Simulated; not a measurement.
# B4Ru: what a guessed cell relaxes into, part 2 of 2

Where does this trial cell of B4Ru go when cell and atoms are let free?

DFT PBE, scalar-relativistic, plane waves, PAW. Earlier steps stand in the parts before.

**5. Relaxation on the finer mesh**

The end of the coarse run is made exact in the group found at a tolerance of 0.06 Å and reduced to its primitive cell.

File input.yaml:

```yaml
crystal:
  lattice:
    - [-2.362335047, 2.362335047, 2.362335047]
    - [2.362335047, -2.362335047, 2.362335047]
    - [2.362335047, 2.362335047, -2.362335047]
  atoms:
    - { symbol: B, position: [0.5, 0.5, 0.5] }
    - { symbol: B, position: [0.5, 0.0, 0.0] }
    - { symbol: B, position: [0.0, 0.0, 0.5] }
    - { symbol: B, position: [0.0, 0.5, 0.0] }
    - { symbol: Ru, position: [0.0, 0.0, 0.0] }
basis:
  ecutwfc: 420
kpoints:
  mp_grid: { grid: [12, 12, 12] }
hamiltonian:
  xc: pbe
scf:
  occupations: { method: gaussian, width: 0.1 }
output:
  forces: true
  stress: true
  eigenvalues: true
  write_density: true
  write_potential: true
  elf: true
  volumetric_format: npy
relax:
  adjacent_minimum: "off"
  f_tol: 0.01
  max_steps: 80
  cell: { stress_tol: 0.05 }
```

Launch:

```sh
dft run input.yaml --threads 1 --pin off --max-ram 2560MiB --backend cpu --events-out ev --progress --plain --runs-dir out
```

Standard output (excerpt; [...] marks lines left out):

```text
Warning: RAYON_NUM_THREADS=1 ignored (pool sized by the plan → 1); use --threads N
[...]
Pseudopotentials: kind: paw
Pseudopotential: B, paw, valence charge 3, recommended cutoff 420 eV (normal), B.paw
Pseudopotential: Ru, paw, valence charge 16, recommended cutoff 420 eV (normal), Ru.paw
Functional definition: PBE
[...]
Crystal: 5 atoms, lattice volume = 52.733 Å³
Basis set: ecut = 420 eV, 1055 PW (Γ), exchange–correlation on 60×60×60 points (8 copies of the dense FFT grid, shifted against one another)
Bands: 19, of which v1, the nominal top of the filled ones, is band 14 counted from 1 (13 counted from 0)
Symmetry: 48 space group operations
Space group: Im-3m (ITA 229), of the structure as read, at distance tolerance 3.7e-5 Å
k-points: 72 of 1728
[...]
SCF iter   1: F=—  HF=-6497.671022 eV  |F-HF|=—  |Δ(HF+E_count)|=         —  Δρ=1.13e-2  dr2=5.64e-2  ethr=1.77e-3  ⟨swp⟩=5.3  Hψ=6035  notcnv=0
[...]
        0.028889      -0.000000      -0.000000
       -0.000000       0.028889       0.000000
        0.000000      -0.000000       0.028889
  P = ⅓ Tr σ = 0.0289 GPa (0.289 kbar)
--- Band table (eV; the first three rows and the last of 72) ---
  k-point 0: bands = ["-62.7704", "-32.8792", "-32.8792", "-32.8792", "-1.1090", "4.3693", "4.3693", "4.3693", "7.8369", "7.8369", "8.9525", "8.9525", "8.9525", "8.9618", "8.9618", "8.9618", "15.4931", "15.4931", "15.4931"]
[...]
--- Relaxed structure (1 steps of the walk, 1 accepted, 1 SCFs on fresh bases) ---
  F+E_penalty+E_count = -6497.66344877 eV   max|allowed force component| = 4.247e-30 eV/Å   (the final SCF, on the basis selected at the relaxed cell)
  cell:  # Å, volume = 52.7332 Å³
    - [-2.362335047, 2.362335047, 2.362335047]
    - [2.362335047, -2.362335047, 2.362335047]
    - [2.362335047, 2.362335047, -2.362335047]
  atoms:
    - { symbol: B, position: [0.5, 0.5, 0.5] }
    - { symbol: B, position: [0.5, 0.0, 0.0] }
    - { symbol: B, position: [0.0, 0.0, 0.5] }
    - { symbol: B, position: [0.0, 0.5, 0.0] }
    - { symbol: Ru, position: [0.0, 0.0, 0.0] }
```

Wall time 7.4 s (1 thread of Arm Neoverse V2, shared host); peak memory 0.36 GiB.

Relaxation path:

```
step  energy from step 1 (eV/cell)  largest force component (eV/Å)  pressure (GPa)  volume (Å³)
   1                        0.0000                          0.0000            0.03        52.73
   2                        0.0000                          0.0000            0.03        52.73
```

Step 1 is the start. Step 2 repeats the geometry before it on a plane-wave basis chosen anew for that cell, so its energy need not be comparable with the rows above.

Lengths and angles in the start's conventional setting:

|  | before | after | change |
| --- | --- | --- | --- |
| a (Å) | 4.725 | 4.725 | 0.0 % |
| b (Å) | 4.725 | 4.725 | 0.0 % |
| c (Å) | 4.725 | 4.725 | 0.0 % |
| volume (Å³/atom) | 10.55 | 10.55 | 0.0 % |
| shortest distance (Å) | 2.046 | 2.046 | 0.0 % |
| space group (0.01 Å) | Im-3m | Im-3m | same |

The run keeps the 48 symmetry operations of the start, so it could not have lowered the symmetry.

The maps below are laid out on this run's own conventional cell (a, b, c = 4.725, 4.725, 4.725 Å).

Density in a lattice plane of the grid's cell (edges 4.72 and 4.72 Å, at 0.250 of the third edge), which holds B.

Ten even steps from ' ' (0.09 e/Å³) to '@' (0.71 e/Å³):
```
======++++++++==::..          ..::==++++++++====
====++**######++==::....  ....::==++######**++==
==++**%%@@@@%%##**==--::..::--==**##%%@@@@%%**++
==++**@@@@##++++##**==------==**##++++##@@@@**++
====**%%%%==::==%%%%**======**%%%%==::==%%%%**==
----==**##++++##@@@@**++==++**@@@@##++++##**==--
..::--==**##%%@@@@%%**++==++**%%@@@@%%##**==--::
  ....::==++######**++======++**######++==::....
      ..::==++++++++==========++++++++==::..    
      ..::--==========================--::..    
      ..::==++++++++==========++++++++==::..    
  ....::==++######**++======++**######++==::....
..::--==**##%%@@@@%%**++==++**%%@@@@%%##**==--::
----==**##++++%%@@@@**++==++**@@@@##++++##**==--
====**%%%%==::==%%%%**======**%%%%==::==%%%%**==
==++**@@@@%%++++##**==------==**##++++##@@@@**++
==++**%%@@@@%%##**==--::..::--==**##%%@@@@%%**++
====++**######++==::....  ....::==++######**++==
======++++++++==::..          ..::==++++++++====
==============--::..          ..::--============
```
Columns run along the first of these edges and rows up along the second, over one cell in 24 and 20 even steps from the bottom left corner. Atoms in the plane (fractional): B at (0.25, 0.25), B at (0.75, 0.25), B at (0.25, 0.75), B at (0.75, 0.75).

ELF in the same plane.

Values, 12 rows by 12 columns:
```
0.29 0.43 0.71 0.76 0.61 0.35 0.22 0.35 0.60 0.76 0.72 0.43
0.56 0.71 0.67 0.27 0.34 0.60 0.56 0.60 0.34 0.26 0.68 0.72
0.70 0.76 0.26 0.00 0.26 0.76 0.70 0.76 0.26 0.00 0.26 0.76
0.56 0.60 0.34 0.27 0.67 0.71 0.56 0.72 0.68 0.26 0.34 0.60
0.22 0.35 0.61 0.76 0.71 0.43 0.29 0.43 0.72 0.76 0.60 0.35
0.10 0.22 0.56 0.70 0.56 0.29 0.22 0.29 0.56 0.70 0.56 0.22
0.22 0.35 0.60 0.76 0.72 0.43 0.29 0.43 0.71 0.76 0.60 0.35
0.56 0.60 0.34 0.25 0.68 0.72 0.56 0.71 0.67 0.26 0.34 0.61
0.70 0.76 0.25 0.00 0.25 0.76 0.70 0.76 0.27 0.00 0.27 0.76
0.56 0.72 0.68 0.25 0.34 0.60 0.56 0.61 0.34 0.26 0.67 0.71
0.29 0.43 0.72 0.76 0.60 0.35 0.22 0.35 0.60 0.76 0.71 0.43
0.22 0.29 0.56 0.70 0.56 0.22 0.10 0.22 0.56 0.70 0.56 0.29
```
Columns run along the first of these edges and rows up along the second, over one cell in 12 and 12 even steps from the bottom left corner. Atoms in the plane (fractional): B at (0.25, 0.25), B at (0.75, 0.25), B at (0.25, 0.75), B at (0.75, 0.75).

Both are smooth fields of the valence electrons: close to the nuclei they are not physical.

The highest ELF values outside the cores: 0.78 in the shell around B, 0.7 Å from B.

**6. Variant: ecutwfc 36.7 Ry, hubbard.sites [{species: Ru, l: d, u_eff: 3.0}], hubbard.double_counting amf**

Edit input.yaml of step 5 so:

```diff
@@ -12,3 +12,3 @@
 basis:
-  ecutwfc: 420
+  ecutwfc: "36.7 Ry"
 kpoints:
@@ -17,2 +17,3 @@
   xc: pbe
+  hubbard: { sites: [{ species: Ru, l: d, u_eff: 3.0 }], double_counting: amf }
 scf:
@@ -21,8 +22,4 @@
   forces: true
+  eigenvalues: true
   stress: true
-  eigenvalues: true
-  write_density: true
-  write_potential: true
-  elf: true
-  volumetric_format: npy
 relax:
```

Launch:

```sh
dft run input.yaml --threads 1 --pin off --max-ram 2560MiB --backend cpu --events-out ev --progress --plain --runs-dir out
```

Standard output (excerpt; [...] marks lines left out):

```text
Warning: RAYON_NUM_THREADS=1 ignored (pool sized by the plan → 1); use --threads N
B: projections on atomic orbitals take those of the free atom [He] 2s2 2p1, of charge +0.00 (hamiltonian.pseudopotentials.projection_atoms); the dataset's partial waves leave at most 3.0e-9 of an orbital's norm unspanned inside its sphere
Ru: projections on atomic orbitals take those of the free atom [Ar 3d10] 4s2 4p6 4d7 5s1, of charge +0.00 (hamiltonian.pseudopotentials.projection_atoms); the dataset's partial waves leave at most 8.1e-6 of an orbital's norm unspanned inside its sphere
[...]
[... 4 set-up lines as earlier in the session ...]
[...]
Crystal: 5 atoms, lattice volume = 52.733 Å³
[...]
  P = ⅓ Tr σ = 0.0394 GPa (0.394 kbar)
--- Band table (eV; the first three rows and the last of 72) ---
  k-point 0: bands = ["-62.7645", "-32.8720", "-32.8720", "-32.8720", "-1.1177", "4.4210", "4.4210", "4.4210", "7.7200", "7.7200", "8.9368", "8.9368", "8.9368", "8.9477", "8.9477", "8.9477", "15.5023", "15.5023", "15.5023"]
[...]
Occupation matrices written to <dir>
--- Relaxed structure (2 steps of the walk, 2 accepted, 1 SCFs on fresh bases) ---
  F+E_penalty+E_count = -6497.68593479 eV   max|allowed force component| = 1.939e-30 eV/Å   (the final SCF, on the basis selected at the relaxed cell)
  cell:  # Å, volume = 52.7930 Å³
    - [-2.363226795999252, 2.363226795999252, 2.363226795999252]
    - [2.363226795999252, -2.363226795999252, 2.363226795999252]
    - [2.363226795999252, 2.363226795999252, -2.363226795999252]
  atoms:
    - { symbol: B, position: [0.5, 0.5, 0.5] }
    - { symbol: B, position: [0.5, 0.0, 0.0] }
    - { symbol: B, position: [0.0, 0.0, 0.5] }
    - { symbol: B, position: [0.0, 0.5, 0.0] }
    - { symbol: Ru, position: [-1.5923151660507536e-38, -1.0947166766598923e-38, -3.01876416897122e-38] }
```

Wall time 17 s (1 thread of Arm Neoverse V2, shared host); peak memory 0.45 GiB.

| run | ending | energy change | pressure (GPa) | gap (eV) | force (eV/Å) | cycles | time |
| --- | --- | --- | --- | --- | --- | --- | --- |
| step 5 | converged | 0 | 0.0 | 0.00 | 0.00 | - | 7.4 s |
| variant | converged | -4.5 meV/atom (U changed: no physical gain or loss) | 0.0 | 0.00 | 0.00 | - | 17 s |

Changing the cutoff and Hubbard U moves the energy by -4.5 meV/atom, and the final volume goes from 52.73 to 52.79 Å³. The U term adds an energy of its own, so the shift says nothing about which run is better.

**7. Summary of results**

The summary covers parts 1 to 2. Changes of volume or cell count from the first structure of part 1.

| quantity | value |
| --- | --- |
| symmetry at the end (tolerance 0.05 Å) | space group Im-3m (No. 229) |
| conventional cell | a = 4.725 Å, b = 4.725 Å, c = 4.725 Å, α = 90.00°, β = 90.00°, γ = 90.00° |
| volume | 10.55 Å³/atom |
| energy over the elements | +0.94 eV/atom |
| gap on the mesh | none (metal) |

**Reading.** The space group Im-3m (No. 229) is kept, and the volume per atom grows by 25.1 % from the first guess. With a positive formation energy it can't be a ground state. No finished test with a distortion of lower symmetry is shown, so the end may be a saddle point. Other magnetic orders were not searched.
